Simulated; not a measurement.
This script makes vertical energies of changing the electron count of C2H7AlSSi, SMILES [SiH3][Al]1[CH2][CH]1S with the program through its Python package.

Input file `c2h7alssi.xyz`:
```text
12

Si   -2.35080    1.01180    0.43120
Al   -0.41650   -0.07880   -0.16030
C     0.78750   -1.62470    0.01180
C     1.62840   -0.27900   -0.03090
S     2.42010   -0.01540   -1.61920
H    -3.13440    1.42810   -0.80490
H    -3.20670    0.18530    1.26180
H    -2.02620    2.29650    1.15800
H     0.95120   -2.24990   -0.83020
H     0.84700   -2.10580    1.04920
H     2.07190   -0.01110    0.93000
H     2.50550    1.38790   -1.36250
```

Script `c2h7alssi_ip.py`:
```python
"""Vertical ionisation energy and electron affinity of C2H7AlSSi."""

from dataclasses import dataclass

import dft


@dataclass(frozen=True)
class RunConfig:
    basis: str = "def2-SVPD"
    level: str = "mp2"


cfg = RunConfig()


def energy(molecule, charge=0, unpaired=0):
    calc = molecule.calculation().basis(gaussian=cfg.basis).correlation(cfg.level)
    if charge:
        calc = calc.charge(charge)
    if unpaired:
        calc = calc.spin("collinear", total=unpaired)
    report = calc.run(threads=1).report
    if report["published_state_doubts"]:
        print("  doubts:", report["published_state_doubts"])
    return report["free_energy_ev"]

mol = dft.Crystal.molecule_from_extxyz("c2h7alssi.xyz")

# total-energy differences at one geometry
parent = energy(mol, 0, 0)
cation = energy(mol, 1, 1)
print(f"E(N)   = {parent:.5f} eV")
print(f"E(N-1) = {cation:.5f} eV  (1 unpaired)")
print(f"vertical ionisation energy {cation - parent:.3f} eV")
anion = energy(mol, -1, 1)
print(f"E(N+1) = {anion:.5f} eV  (1 unpaired)")
print(f"vertical electron affinity {parent - anion:.3f} eV" + ("" if anion < parent else " (unbound in this basis)"))
print(f"fundamental gap IP - EA = {cation + anion - 2 * parent:.3f} eV")
```

What does it cost to change the electron count at this fixed geometry?

At this unrelaxed geometry removing an electron costs 6.94 eV and adding one releases 0.51 eV.

What the script printed:

```console
$ python c2h7alssi_ip.py
E(N)   = -27438.79916 eV
E(N-1) = -27431.86174 eV  (1 unpaired)
vertical ionisation energy 6.937 eV
E(N+1) = -27439.30469 eV  (1 unpaired)
vertical electron affinity 0.506 eV
fundamental gap IP - EA = 6.432 eV
```

Caveats:
- Total energies depend on the basis set; only differences at equal settings carry meaning.
- The geometry is a force-field or estimated start, not a minimum of this method, and the basis set is short of its limit. All parts are taken at fixed geometry, without zero-point energy. At an unrelaxed start these energies can be a whole eV from those at the minimum, and a small affinity can change sign.
- Run time: 26 s on 1 thread of Intel(R) Xeon(R) Processor @ 2.30GHz, on a shared host, peak memory 0.7 GiB.
